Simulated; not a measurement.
**AlFH3NO2Si: two torsions**

Aim: map the energy of AlFH₃NO₂Si, SMILES O[Si]1(O)[NH][Al]1[F] over two coordinates, and find its wells, ridges and stiffness.

Method: RKS B3LYP-D4/def2-SVP; program: unnamed code.

### 1 Starting geometry

SMILES `O[Si]1(O)[NH][Al]1[F]`, 9 atoms, charge 0, spin multiplicity 1.

Atoms are counted from 1 here; the program's logs count them from 0.

Bond lengths: O1–Si2 1.683 Å, O1–H7 0.973 Å, Si2–O3 1.671 Å, Si2–N4 1.767 Å, Si2–Al5 2.317 Å, O3–H8 0.975 Å, N4–Al5 1.813 Å, N4–H9 1.030 Å, Al5–F6 1.676 Å. Angles: Si2–O1–H7 113.8°, O1–Si2–O3 102.4°, O1–Si2–N4 120.5°, O1–Si2–Al5 130.6°, O3–Si2–N4 113.8°, O3–Si2–Al5 126.3°, N4–Si2–Al5 50.5°, Si2–O3–H8 113.2°, Si2–N4–Al5 80.7°, Si2–N4–H9 129.3°, Al5–N4–H9 149.7°, Si2–Al5–N4 48.8°, Si2–Al5–F6 177.4°, N4–Al5–F6 133.4°.

Geometry (Å):

| atom | x (Å) | y (Å) | z (Å) |
| --- | --- | --- | --- |
| O1 | 0.64090 | -0.99021 | 1.59240 |
| Si2 | 0.46543 | -0.22832 | 0.10196 |
| O3 | 1.43135 | -1.16082 | -0.89352 |
| N4 | -1.14239 | 0.09126 | -0.55822 |
| Al5 | -0.52445 | 1.79270 | -0.45103 |
| F6 | -1.17233 | 3.28174 | -0.86486 |
| H7 | 0.21086 | -0.51942 | 2.32796 |
| H8 | 2.04331 | -1.73928 | -0.40264 |
| H9 | -1.86416 | -0.57406 | -0.86915 |

This geometry comes from a loose relaxation at PBE in a small basis, which is not shown.

### 2 Relaxing the molecule

File input.yaml:

```yaml
crystal:
  periodic: [false, false, false]
  atoms:
    - { symbol: O, position_ang: [0.640896, -0.990207, 1.592402] }
    - { symbol: Si, position_ang: [0.465426, -0.228316, 0.101956] }
    - { symbol: O, position_ang: [1.431347, -1.160824, -0.893519] }
    - { symbol: "N", position_ang: [-1.142394, 0.091259, -0.558218] }
    - { symbol: Al, position_ang: [-0.524453, 1.792704, -0.451032] }
    - { symbol: F, position_ang: [-1.172335, 3.281738, -0.864857] }
    - { symbol: H, position_ang: [0.210864, -0.51942, 2.327961] }
    - { symbol: H, position_ang: [2.043311, -1.739278, -0.402643] }
    - { symbol: H, position_ang: [-1.864162, -0.574056, -0.869151] }
basis:
  gaussian: { orbitals: def2-SVP }
hamiltonian:
  xc: { name: B3LYP }
  dispersion: d4
output:
  forces: true
relax:
  f_tol: 0.003
  max_steps: 120
```

The run is started by

```bash
dft run input.yaml --threads 1 --pin off --max-ram 2560MiB --backend cpu --events-out ev --progress --plain --runs-dir out
```

Log:

```text
Warning: RAYON_NUM_THREADS=1 ignored (pool sized by the plan → 1); use --threads N
The last accepted step is kept in <dir> (removed where the run ends without a failure and the disk answers)
Engine: dft, x86_64-unknown-linux-gnu
Functional definition: B3LYP
  parameter a0 = 0.2
  parameter ax = 0.72
  parameter ac = 0.81
  exchange = (1 - a0 - ax)*slater_x + ax*b88_x + a0*exact_x
  correlation = (1 - ac)*vwn_rpa_c + ac*lyp_c
1075 factors; integrals over basis functions are off by at most 3.2e-4 eV
mean field evaluation 1: about -22801.9558 eV, gradient 9.5e1 eV
mean field evaluation 2: about -22747.5171 eV, gradient 1.7e2 eV
mean field evaluation 4: about -22818.2872 eV, gradient 1.8e1 eV
mean field evaluation 8: about -22818.8607 eV, gradient 5.0e-1 eV
mean field evaluation 16: about -22818.8612 eV, gradient 1.6e-5 eV
mean field -22818.86117627 eV, -838.5776810484 hartree, gradient 1.6e-5 eV, S^2 0.000000; 0 other end points of the search recorded, 0 dependent functions left out
the calculation of the forces begins
reference -22818.86143605 eV, -838.5776905950 hartree; 31, 31 occupied and 76, 76 virtual orbitals, 1075 factors
relax step   1: F+E_penalty+E_count = -22819.20910963 eV  Δ(F+E_penalty+E_count) = +0.000e0 eV  max|allowed force component| = 4.988e-1 eV/Å  Δτ_max = 0.0000 Å  (27 SCF iters, accepted)
these checks for a lower state are left out or cut short: starts, cluster_reference, orbital_swaps, neighbouring_geometries, increment
1075 factors; integrals over basis functions are off by at most 3.2e-4 eV
mean field -22818.87448728 eV, -838.5781702189 hartree, gradient 5.9e-6 eV, S^2 0.000000; 0 other end points of the search recorded, 0 dependent functions left out
the calculation of the forces begins
reference -22818.87474650 eV, -838.5781797452 hartree; 31, 31 occupied and 76, 76 virtual orbitals, 1075 factors
relax step   2: F+E_penalty+E_count = -22819.22334304 eV  Δ(F+E_penalty+E_count) = -1.423e-2 eV  max|allowed force component| = 2.608e-1 eV/Å  Δτ_max = 0.0139 Å  (30 SCF iters, accepted)
these checks for a lower state are left out or cut short: starts, cluster_reference, orbital_swaps, neighbouring_geometries, increment
1075 factors; integrals over basis functions are off by at most 3.2e-4 eV
mean field -22818.87884470 eV, -838.5783303510 hartree, gradient 5.5e-6 eV, S^2 0.000000; 0 other end points of the search recorded, 0 dependent functions left out
the calculation of the forces begins
reference -22818.87910375 eV, -838.5783398709 hartree; 31, 31 occupied and 76, 76 virtual orbitals, 1075 factors
relax step   3: F+E_penalty+E_count = -22819.22884871 eV  Δ(F+E_penalty+E_count) = -5.506e-3 eV  max|allowed force component| = 5.537e-2 eV/Å  Δτ_max = 0.0130 Å  (31 SCF iters, accepted)
these checks for a lower state are left out or cut short: starts, cluster_reference, orbital_swaps, neighbouring_geometries, increment
1075 factors; integrals over basis functions are off by at most 3.2e-4 eV
mean field evaluation 32: about -22818.8688 eV, gradient 4.8e-1 eV
mean field -22818.87944974 eV, -838.5783525858 hartree, gradient 2.3e-5 eV, S^2 0.000000; 0 other end points of the search recorded, 0 dependent functions left out
the calculation of the forces begins
reference -22818.87970877 eV, -838.5783621050 hartree; 31, 31 occupied and 76, 76 virtual orbitals, 1075 factors
relax step   4: F+E_penalty+E_count = -22819.22945868 eV  Δ(F+E_penalty+E_count) = -6.100e-4 eV  max|allowed force component| = 2.816e-2 eV/Å  Δτ_max = 0.0067 Å  (23 SCF iters, accepted)
these checks for a lower state are left out or cut short: starts, cluster_reference, orbital_swaps, neighbouring_geometries, increment
1075 factors; integrals over basis functions are off by at most 3.2e-4 eV
mean field -22818.87999121 eV, -838.5783724844 hartree, gradient 5.5e-6 eV, S^2 0.000000; 0 other end points of the search recorded, 0 dependent functions left out
the calculation of the forces begins
reference -22818.88025032 eV, -838.5783820067 hartree; 31, 31 occupied and 76, 76 virtual orbitals, 1075 factors
relax step   5: F+E_penalty+E_count = -22819.23000311 eV  Δ(F+E_penalty+E_count) = -5.444e-4 eV  max|allowed force component| = 9.537e-3 eV/Å  Δτ_max = 0.0183 Å  (30 SCF iters, accepted)
these checks for a lower state are left out or cut short: starts, cluster_reference, orbital_swaps, neighbouring_geometries, increment
1075 factors; integrals over basis functions are off by at most 3.2e-4 eV
mean field -22818.88004930 eV, -838.5783746195 hartree, gradient 2.2e-5 eV, S^2 0.000000; 0 other end points of the search recorded, 0 dependent functions left out
the calculation of the forces begins
reference -22818.88030841 eV, -838.5783841415 hartree; 31, 31 occupied and 76, 76 virtual orbitals, 1075 factors
relax step   6: F+E_penalty+E_count = -22819.23002865 eV  Δ(F+E_penalty+E_count) = -2.554e-5 eV  max|allowed force component| = 7.062e-3 eV/Å  Δτ_max = 0.0022 Å  (23 SCF iters, accepted)
these checks for a lower state are left out or cut short: starts, cluster_reference, orbital_swaps, neighbouring_geometries, increment
1075 factors; integrals over basis functions are off by at most 3.2e-4 eV
mean field -22818.88005567 eV, -838.5783748533 hartree, gradient 5.9e-5 eV, S^2 0.000000; 0 other end points of the search recorded, 0 dependent functions left out
the calculation of the forces begins
reference -22818.88031479 eV, -838.5783843758 hartree; 31, 31 occupied and 76, 76 virtual orbitals, 1075 factors
relax step   7: F+E_penalty+E_count = -22819.23003962 eV  Δ(F+E_penalty+E_count) = -1.097e-5 eV  max|allowed force component| = 2.239e-3 eV/Å  Δτ_max = 0.0018 Å  (21 SCF iters, accepted)
these checks for a lower state are left out or cut short: starts, cluster_reference, orbital_swaps, neighbouring_geometries, increment
1075 factors; integrals over basis functions are off by at most 3.2e-4 eV
mean field -22818.88005083 eV, -838.5783746756 hartree, gradient 7.1e-6 eV, S^2 0.000000; 0 other end points of the search recorded, 0 dependent functions left out
the calculation of the forces begins
reference -22818.88030997 eV, -838.5783841989 hartree; 31, 31 occupied and 76, 76 virtual orbitals, 1075 factors
relax step   8: F+E_penalty+E_count = -22819.23004937 eV  Δ(F+E_penalty+E_count) = -9.748e-6 eV  max|allowed force component| = 1.745e-3 eV/Å  Δτ_max = 0.0041 Å  (23 SCF iters, accepted)
1075 factors; integrals over basis functions are off by at most 3.2e-4 eV
mean field evaluation 64: about -22750.3042 eV, gradient 1.7e2 eV
mean field -22818.88005083 eV, -838.5783746756 hartree, gradient 7.1e-6 eV, S^2 0.000000; 1 other end points of the search recorded, 0 dependent functions left out
the calculation of the forces begins
reference -22818.88030997 eV, -838.5783841989 hartree; 31, 31 occupied and 76, 76 virtual orbitals, 1075 factors
Total energy: -22819.23030851 eV, -838.5912464079 hartree
Atom 0 at     0.638503    -0.966795     1.579667 Å, force    -0.000579     0.000348     0.000539 eV/Å
Atom 1 at     0.469428    -0.217691     0.098410 Å, force     0.000624    -0.001227    -0.001745 eV/Å
Atom 2 at     1.443967    -1.134598    -0.880240 Å, force     0.000544     0.000998     0.000145 eV/Å
Atom 3 at    -1.134756     0.093266    -0.543311 Å, force     0.001104     0.000644     0.000993 eV/Å
Atom 4 at    -0.522523     1.782661    -0.463987 Å, force    -0.001077    -0.000210    -0.000278 eV/Å
Atom 5 at    -1.164648     3.260067    -0.874028 Å, force     0.000454    -0.000392     0.000211 eV/Å
Atom 6 at     0.185080    -0.550797     2.322605 Å, force     0.000250    -0.000140    -0.000280 eV/Å
Atom 7 at     2.031844    -1.747398    -0.419657 Å, force    -0.000411    -0.000095     0.000514 eV/Å
Atom 8 at    -1.858395    -0.565114    -0.836560 Å, force    -0.000909     0.000074    -0.000099 eV/Å
Dipole moment:    -0.041742    -0.254220     0.352653 e Å
```

Wall time 49 s (1 thread of Intel Xeon Platinum 8375C at 2.90GHz (Ice Lake), shared host); peak memory 0.25 GiB.

Relaxation path:

| step | energy from step 1 (eV) | largest force component (eV/Å) |
| --- | --- | --- |
| 1 | 0.0000 | 0.4988 |
| 2 | -0.0142 | 0.2608 |
| 3 | -0.0197 | 0.0554 |
| 4 | -0.0203 | 0.0282 |
| 5 | -0.0209 | 0.0095 |
| 6 | -0.0209 | 0.0071 |
| 7 | -0.0209 | 0.0022 |
| 8 | -0.0209 | 0.0017 |

Distances of close pairs at the start and the end, largest changes first:

| bond | before (Å) | after (Å) | change (Å) |
| --- | --- | --- | --- |
| Si2–Al5 | 2.317 | 2.303 | -0.015 |
| N4–Al5 | 1.813 | 1.799 | -0.015 |
| O1–Si2 | 1.683 | 1.668 | -0.015 |
| Si2–O3 | 1.671 | 1.658 | -0.014 |
| Al5–F6 | 1.676 | 1.662 | -0.013 |
| Si2–N4 | 1.767 | 1.756 | -0.012 |
| O1–H7 | 0.973 | 0.965 | -0.009 |
| O3–H8 | 0.975 | 0.966 | -0.009 |

### 3 Setting up the map

- dihedral N4–Si2–O3–H8: 10 values from −180 to 144 °, periodic
- dihedral H7–O1–Si2–N4: 10 values from −180 to 144 °, periodic

Nothing else is relaxed (all other coordinates rigid). Energies count from the relaxed molecule at the same level. Points are written as (first, second).

Of the runs on the grid, 3 are shown in the steps below; the others differ only in the two coordinates.

[end of part 1 of 2]
